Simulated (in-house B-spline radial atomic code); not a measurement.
**Pa⁵⁸⁺: excited configurations**

Wanted: excitation energies of Pa⁵⁸⁺ as differences of total energies (ΔSCF).

The numbers are computed with in-house B-spline radial atomic code version 1 (Dirac-Hartree-Fock, average of configuration, Fermi nucleus, basis-set limit), except any that are marked as measured or tabulated.

**1. The system**

| Property | Result |
| --- | --- |
| element | protactinium (Z = 91) |
| charge | +58 |
| electrons | 33 |
| configuration | [Ar] 3d10 4s2 4p3 |
| Hamiltonian | Dirac-Coulomb |
| nucleus | Fermi, rms radius 5.700 fm |

The outer shells:

[Ar] 3d10 4s2 4p3
```
[Ar] core
3d [↑↓][↑↓][↑↓][↑↓][↑↓]
4s [↑↓]
4p [↑ ][↑ ][↑ ]
```

The boxes draw the filling by Hund's rule, which heavy ions in jj coupling don't follow; these runs average over all states of the configuration.

The run's settings:

```ini
Z = 91
electrons = 33.0
configuration = [Ar] 3d10 4s2 4p3
hamiltonian = dirac
method = hf
spin_polarised = False
nucleus = fermi
rms_radius = 5.699522479557397
mass_number = 231
atomic_mass = 231.0358825
speed_of_light = 137.035999084
```

The reference is known from an earlier run: -24537.128970 hartree in all. Up to eight levels, counted from the top:

| orbital | occupation | energy (eV) | <r> (bohr) |
| --- | --- | --- | --- |
| 3s1/2 | 2 | -8631.79 | 0.1469 |
| 3p1/2 | 2 | -8284.58 | 0.1381 |
| 3p3/2 | 4 | -7404.88 | 0.1548 |
| 3d3/2 | 4 | -6875.46 | 0.1334 |
| 3d5/2 | 6 | -6695.23 | 0.1384 |
| 4s1/2 | 2 | -4161.86 | 0.2933 |
| 4p1/2 | 1 | -4012.34 | 0.2881 |
| 4p3/2 | 2 | -3715.62 | 0.3117 |

**2. Configuration [Ar] 3d10 4s1 4p3 5g1**

Changes to the settings of step 1:

```diff
@@ -2,3 +2,3 @@
 electrons = 33.0
-configuration = [Ar] 3d10 4s2 4p3
+configuration = [Ar] 3d10 4s1 4p3 5g1
 hamiltonian = dirac
```

Main fields of the result record, rounded:

```text
status: converged
scf [iteration, energy, orbital gradient]:
  - [1, -24313.8790851, 11.9]
  - [2, -24452.6364792, 1.47]
  - [3, -24454.469607, 0.642]
  - [4, -24454.8217626, 0.281]
  - [5, -24454.9035, 0.0336]
  - [6, -24454.9048654, 0.000168]
  - [7, -24454.9048655, 2.8e-06]
  - [8, -24454.9048655, 2.37e-08]
energy [hartree]: {"total": -24454.9048655, "kinetic": 30225.4740346, "nuclear": -58508.3292349, "coulomb": 4145.81007372, "exact_exchange": -317.859738872}
breit [hartree]: {"gaunt": 38.01974, "retardation": -3.874631, "frequency_dependence": -0.9385556}
qed [hartree]: {"self_energy": 32.14508, "uehling": -7.895921, "wichmann_kroll": 0.4150427}
recoil [hartree]: 0.03558494
total_with_corrections [hartree]: -24396.9985243
orbitals [hartree, bohr; first row names the columns]:
  - ["name", "occ", "eps", "<r>"]
  - ["1s1/2", 2.0, -4295.1974, 0.013877]
  - ["2s1/2", 2.0, -907.21512, 0.05737]
  - ["2p1/2", 2.0, -878.51154, 0.046576]
  - ["2p3/2", 4.0, -744.59591, 0.056567]
  - ["3s1/2", 2.0, -318.30659, 0.14695]
  - ["3p1/2", 2.0, -305.68067, 0.13801]
  - ["3p3/2", 4.0, -273.28086, 0.15462]
  - ["3d3/2", 4.0, -253.93508, 0.13326]
  - ["3d5/2", 6.0, -247.28992, 0.13823]
  - ["4s1/2", 1.0, -153.7037, 0.29248]
  - ["4p1/2", 1.0, -147.89051, 0.28735]
  - ["4p3/2", 2.0, -136.92355, 0.3111]
  - ["5g7/2", 0.44444, -70.782417, 0.4514]
  - ["5g9/2", 0.55556, -70.640557, 0.45303]
sum_r [bohr^k]: {"-1": 643.0798, "1": 4.667028, "2": 1.084092}
energy_minus_base [hartree]: 82.224104
energy_minus_base_with_corrections [hartree]: 81.9388436
```

Run time: 0.95 s. Hardware: 1 thread, shared host.

energy_minus_base is the energy less that of the reference run.

**3. [Ar] 3d10 4s2 4p2 4f1**

Changes to the settings of step 2:

```diff
@@ -2,3 +2,3 @@
 electrons = 33.0
-configuration = [Ar] 3d10 4s1 4p3 5g1
+configuration = [Ar] 3d10 4s2 4p2 4f1
 hamiltonian = dirac
```

Main fields:

```text
status: converged
scf [iteration, energy, orbital gradient]:
  - [1, -24373.1891037, 11.8]
  - [2, -24511.280452, 1.44]
  - [3, -24513.2323405, 0.625]
  - [4, -24513.6037202, 0.274]
  - [5, -24513.6888395, 0.034]
  - [6, -24513.6903513, 0.000149]
  - [7, -24513.6903513, 6.9e-06]
  - [8, -24513.6903513, 3.89e-08]
energy [hartree]: {"total": -24513.6903513, "kinetic": 30305.9570675, "nuclear": -58692.7767898, "coulomb": 4194.54811362, "exact_exchange": -321.418742594}
breit [hartree]: {"gaunt": 38.02756, "retardation": -3.874414, "frequency_dependence": -0.9269206}
qed [hartree]: {"self_energy": 32.28143, "uehling": -7.933538, "wichmann_kroll": 0.416868}
recoil [hartree]: 0.03560822
total_with_corrections [hartree]: -24455.663754
orbitals [hartree, bohr; first row names the columns]:
  - ["name", "occ", "eps", "<r>"]
  - ["1s1/2", 2.0, -4293.666, 0.013877]
  - ["2s1/2", 2.0, -905.68054, 0.057361]
  - ["2p1/2", 2.0, -876.90997, 0.046576]
  - ["2p3/2", 4.0, -742.98701, 0.056568]
  - ["3s1/2", 2.0, -316.92959, 0.14692]
  - ["3p1/2", 2.0, -304.16999, 0.13814]
  - ["3p3/2", 4.0, -271.83732, 0.15481]
  - ["3d3/2", 4.0, -252.44412, 0.13343]
  - ["3d5/2", 6.0, -245.81308, 0.13842]
  - ["4s1/2", 2.0, -152.55579, 0.29352]
  - ["4p1/2", 0.66667, -147.26346, 0.28823]
  - ["4p3/2", 1.3333, -136.39666, 0.31197]
  - ["4f5/2", 0.42857, -117.12843, 0.27254]
  - ["4f7/2", 0.57143, -116.46091, 0.27528]
sum_r [bohr^k]: {"-1": 645.1074, "1": 4.484706, "2": 0.9399926}
energy_minus_base [hartree]: 23.4386182
energy_minus_base_with_corrections [hartree]: 23.2736139
```

Wall time 0.83 s (1 thread, shared host).

**4. Run with [Ar] 3d9 4s2 4p3 5p1**

Changes to the settings of step 3:

```diff
@@ -2,3 +2,3 @@
 electrons = 33.0
-configuration = [Ar] 3d10 4s2 4p2 4f1
+configuration = [Ar] 3d9 4s2 4p3 5p1
 hamiltonian = dirac
```

Main fields:

```text
status: converged
scf [iteration, energy, orbital gradient]:
  - [1, -24235.2295622, 12.2]
  - [2, -24371.2924602, 1.44]
  - [3, -24372.9042467, 0.632]
  - [4, -24373.2184025, 0.279]
  - [5, -24373.2928145, 0.0318]
  - [6, -24373.2939297, 0.000145]
  - [7, -24373.2939297, 4.94e-06]
  - [8, -24373.2939297, 4.45e-08]
energy [hartree]: {"total": -24373.2939297, "kinetic": 30189.7383134, "nuclear": -58315.2419909, "coulomb": 4064.61092255, "exact_exchange": -312.401174751}
breit [hartree]: {"gaunt": 37.96658, "retardation": -3.870517, "frequency_dependence": -0.9395974}
qed [hartree]: {"self_energy": 32.33315, "uehling": -7.941023, "wichmann_kroll": 0.4173117}
recoil [hartree]: 0.03568625
total_with_corrections [hartree]: -24315.2923347
orbitals [hartree, bohr; first row names the columns]:
  - ["name", "occ", "eps", "<r>"]
  - ["1s1/2", 2.0, -4298.1125, 0.013878]
  - ["2s1/2", 2.0, -910.54758, 0.057349]
  - ["2p1/2", 2.0, -881.75447, 0.046565]
  - ["2p3/2", 4.0, -747.83963, 0.056542]
  - ["3s1/2", 2.0, -320.56716, 0.14645]
  - ["3p1/2", 2.0, -307.90259, 0.13762]
  - ["3p3/2", 4.0, -275.30571, 0.15415]
  - ["3d3/2", 3.6, -256.4368, 0.13271]
  - ["3d5/2", 5.4, -249.73741, 0.13763]
  - ["4s1/2", 2.0, -154.56085, 0.29143]
  - ["4p1/2", 1.0, -149.129, 0.2858]
  - ["4p3/2", 2.0, -138.03863, 0.3093]
  - ["5p1/2", 0.33333, -87.994191, 0.48928]
  - ["5p3/2", 0.66667, -82.98053, 0.52007]
sum_r [bohr^k]: {"-1": 640.9588, "1": 4.864516, "2": 1.219218}
energy_minus_base [hartree]: 163.83504
energy_minus_base_with_corrections [hartree]: 163.645033
```

Run time: 0.81 s. Hardware: 1 thread, shared host.

Radial density 4πr²n(r) and radial functions P(r) = rR(r):

| r (bohr) | 4πr²n | 3d5/2 | 4p3/2 | 5p3/2 |
| --- | --- | --- | --- | --- |
| 0.00124 | 28.62 | 0.0001 | 0.0105 | 0.0071 |
| 0.00182 | 45.84 | 0.0003 | 0.0211 | 0.0143 |
| 0.00267 | 69.74 | 0.0010 | 0.0418 | 0.0284 |
| 0.00391 | 98.53 | 0.0028 | 0.0810 | 0.0550 |
| 0.00574 | 125.9 | 0.0083 | 0.1532 | 0.1040 |
| 0.00843 | 140.0 | 0.0235 | 0.2780 | 0.1885 |
| 0.0124 | 133.4 | 0.0647 | 0.4743 | 0.3211 |
| 0.0182 | 122.3 | 0.1684 | 0.7294 | 0.4920 |
| 0.0267 | 139.8 | 0.4062 | 0.9487 | 0.6345 |
| 0.0392 | 170.8 | 0.8825 | 0.8921 | 0.5813 |
| 0.0575 | 148.8 | 1.6454 | 0.2583 | 0.1297 |
| 0.0844 | 125.5 | 2.4814 | -0.8497 | -0.6125 |
| 0.124 | 146.9 | 2.7693 | -1.3268 | -0.7989 |
| 0.182 | 81.64 | 2.0185 | 0.0507 | 0.3345 |
| 0.267 | 35.18 | 0.8020 | 1.9525 | 1.1331 |
| 0.392 | 13.37 | 0.1318 | 1.6939 | -0.6094 |
| 0.575 | 3.471 | 0.0060 | 0.4149 | -1.7207 |
| 0.845 | 0.2522 | 0.0000 | 0.0213 | -0.5416 |
| 1.24 | 0.0005338 | 0.0000 | 0.0001 | -0.0261 |
| 1.82 | 6.645e-09 | 0.0000 | 0.0000 | -0.0001 |

On the record's full grid the radial density has clear maxima near r = 0.0084, 0.039, 0.12 bohr.

**5. Run with [Ar] 3d9 4s2 4p3 7s1**

Changes to the settings of step 4:

```diff
@@ -2,3 +2,3 @@
 electrons = 33.0
-configuration = [Ar] 3d9 4s2 4p3 5p1
+configuration = [Ar] 3d9 4s2 4p3 7s1
 hamiltonian = dirac
```

Main fields:

```text
status: converged
scf [iteration, energy, orbital gradient]:
  - [1, -24192.636404, 12.1]
  - [2, -24329.322143, 1.39]
  - [3, -24330.9222302, 0.612]
  - [4, -24331.2347493, 0.27]
  - [5, -24331.3089792, 0.0306]
  - [6, -24331.3100758, 0.000154]
  - [7, -24331.3100758, 4.51e-06]
  - [8, -24331.3100758, 3.47e-08]
energy [hartree]: {"total": -24331.3100758, "kinetic": 30145.9430497, "nuclear": -58193.5841644, "coulomb": 4028.27104403, "exact_exchange": -311.940005161}
breit [hartree]: {"gaunt": 37.89313, "retardation": -3.857448, "frequency_dependence": -0.9354153}
qed [hartree]: {"self_energy": 32.34783, "uehling": -7.946365, "wichmann_kroll": 0.417558}
recoil [hartree]: 0.03568456
total_with_corrections [hartree]: -24273.3550993
orbitals [hartree, bohr; first row names the columns]:
  - ["name", "occ", "eps", "<r>"]
  - ["1s1/2", 2.0, -4299.4885, 0.013878]
  - ["2s1/2", 2.0, -911.79803, 0.057345]
  - ["2p1/2", 2.0, -883.0164, 0.046562]
  - ["2p3/2", 4.0, -749.07757, 0.056538]
  - ["3s1/2", 2.0, -321.66655, 0.1464]
  - ["3p1/2", 2.0, -308.99904, 0.13759]
  - ["3p3/2", 4.0, -276.38113, 0.15411]
  - ["3d3/2", 3.6, -257.54873, 0.13266]
  - ["3d5/2", 5.4, -250.84257, 0.13758]
  - ["4s1/2", 2.0, -155.47507, 0.29117]
  - ["4p1/2", 1.0, -150.03201, 0.28572]
  - ["4p3/2", 2.0, -138.91693, 0.30913]
  - ["7s1/2", 1.0, -42.665882, 1.0382]
sum_r [bohr^k]: {"-1": 639.622, "1": 5.39115, "2": 2.128494}
energy_minus_base [hartree]: 205.818894
energy_minus_base_with_corrections [hartree]: 205.582269
```

It took 0.69 s on 1 thread, shared host.

**6. Configuration [Ar] 3d10 4s2 4p2 5s1**

Changes to the settings of step 5:

```diff
@@ -2,3 +2,3 @@
 electrons = 33.0
-configuration = [Ar] 3d9 4s2 4p3 7s1
+configuration = [Ar] 3d10 4s2 4p2 5s1
 hamiltonian = dirac
```

Main fields:

```text
status: converged
scf [iteration, energy, orbital gradient]:
  - [1, -24347.0848663, 11.8]
  - [2, -24485.0652148, 1.43]
  - [3, -24486.9120066, 0.621]
  - [4, -24487.2662657, 0.272]
  - [5, -24487.3482848, 0.0327]
  - [6, -24487.3496744, 0.000143]
  - [7, -24487.3496744, 4.69e-06]
  - [8, -24487.3496744, 2.54e-08]
energy [hartree]: {"total": -24487.3496744, "kinetic": 30298.3798558, "nuclear": -58616.5889152, "coulomb": 4151.50094486, "exact_exchange": -320.641559825}
breit [hartree]: {"gaunt": 38.06834, "retardation": -3.874829, "frequency_dependence": -0.9261068}
qed [hartree]: {"self_energy": 32.36046, "uehling": -7.952694, "wichmann_kroll": 0.4178207}
recoil [hartree]: 0.03574307
total_with_corrections [hartree]: -24429.2209481
orbitals [hartree, bohr; first row names the columns]:
  - ["name", "occ", "eps", "<r>"]
  - ["1s1/2", 2.0, -4294.8149, 0.013877]
  - ["2s1/2", 2.0, -907.07946, 0.057363]
  - ["2p1/2", 2.0, -878.23854, 0.046582]
  - ["2p3/2", 4.0, -744.35692, 0.056574]
  - ["3s1/2", 2.0, -318.38536, 0.14683]
  - ["3p1/2", 2.0, -305.59534, 0.13807]
  - ["3p3/2", 4.0, -273.22906, 0.1547]
  - ["3d3/2", 4.0, -253.85156, 0.13333]
  - ["3d5/2", 6.0, -247.21641, 0.1383]
  - ["4s1/2", 2.0, -153.52413, 0.29262]
  - ["4p1/2", 0.66667, -148.19112, 0.28734]
  - ["4p3/2", 1.3333, -137.23967, 0.311]
  - ["5s1/2", 1.0, -90.385952, 0.4916]
sum_r [bohr^k]: {"-1": 644.2705, "1": 4.696705, "2": 1.123097}
energy_minus_base [hartree]: 49.7792951
energy_minus_base_with_corrections [hartree]: 49.7164197
```

Run time: 0.6 s. Hardware: 1 thread, shared host.

**7. The excitation energies**

| net move | configuration | energy above the reference (eV) | with Breit, QED, recoil (eV) | largest <r> (bohr) |
| --- | --- | --- | --- | --- |
| 4p → 4f | [Ar] 3d10 4s2 4p2 4f1 | 637.80 | 633.31 | 0.312 |
| 4p → 5s | [Ar] 3d10 4s2 4p2 5s1 | 1354.56 | 1352.85 | 0.492 |
| 4s → 5g | [Ar] 3d10 4s1 4p3 5g1 | 2237.43 | 2229.67 | 0.453 |
| 3d → 5p | [Ar] 3d9 4s2 4p3 5p1 | 4458.18 | 4453.01 | 0.520 |
| 3d → 7s | [Ar] 3d9 4s2 4p3 7s1 | 5600.62 | 5594.18 | 1.04 |

Quantum defects of the promoted electron, δ = n − ζ/√(−2ε) with ζ = 59 and ε its orbital energy in hartree:

| promotion | δ |
| --- | --- |
| 4p → 5s | 0.612 |
| 4s → 5g | 0.038 |
| 3d → 5p | 0.466 |
| 3d → 7s | 0.613 |

What this shows: The energies run from 637.80 eV (4p → 4f) to 5600.62 eV (3d → 7s). 2 of them lie more than 2 % above the ionisation threshold that Koopmans' theorem gives (3715.62 eV), where such states can decay by emitting an electron. Of those tabulated, the defect is largest for 7s (0.61) and least for 5g (0.04); at this charge much of the defect is relativistic. Two partly filled shells share a symmetry and can mix in the average, which may lower the energy, for: 3d → 5p. These are averages over configurations, without correlation, not spectroscopic levels.
